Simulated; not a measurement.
# CdCl2: the cost of one run

Computed with an electronic-structure code (DFT PBE, scalar-relativistic, plane waves, PAW, unless a step's input says otherwise).

## 1. The structure to begin with

Symmetry: P4/mmm, No. 123, tetragonal system. Conventional cell: a = 5.304 Å, b = 5.304 Å, c = 5.304 Å, α = 90.00°, β = 90.00°, γ = 90.00°. Cd (site symmetry 4/mmm) has 4 Cl at 2.65 Å as nearest neighbours. Cl (site symmetry mmm) is surrounded by 2 Cd at 2.65 Å.

Coordinates:

```xyz
3
Lattice="5.3040 0.0000 0.0000 0.0000 5.3040 0.0000 0.0000 0.0000 5.3040" Properties=species:S:1:pos:R:3 pbc="T T T"
Cd    0.0000    0.0000    0.0000
Cl    2.6520    0.0000    0.0000
Cl    0.0000    2.6520    0.0000
```

A structure generator made this guess: ordered vacancies on the anion sites of rhenium trioxide (P4/mmm, No. 123). Its size is a rough estimate.

## 2. A first look at the guess

The input, input.yaml:

```yaml
crystal:
  lattice:
    - [5.304, 0.0, 0.0]
    - [0.0, 5.304, 0.0]
    - [0.0, 0.0, 5.304]
  atoms:
    - { symbol: Cd, position: [0.0, 0.0, 0.0] }
    - { symbol: Cl, position: [0.5, 0.0, 0.0] }
    - { symbol: Cl, position: [0.0, 0.5, 0.0] }
basis:
  ecutwfc: 420
kpoints:
  mp_grid: { grid: [4, 4, 4] }
hamiltonian:
  xc: pbe
scf:
  occupations: { method: gaussian, width: 0.1 }
  lower_state_search: "off"
output:
  forces: true
  stress: true
  eigenvalues: true
```

Started as:

```console
dft run input.yaml --threads 1 --pin off --max-ram 2048MiB --backend cpu --events-out ev --progress --plain --runs-dir out
```

**Question.** How long does this run take on 1 thread of Arm Neoverse N1, shared host, and how much memory does it need?

About 5.5 s, with a peak of 0.36 GiB.
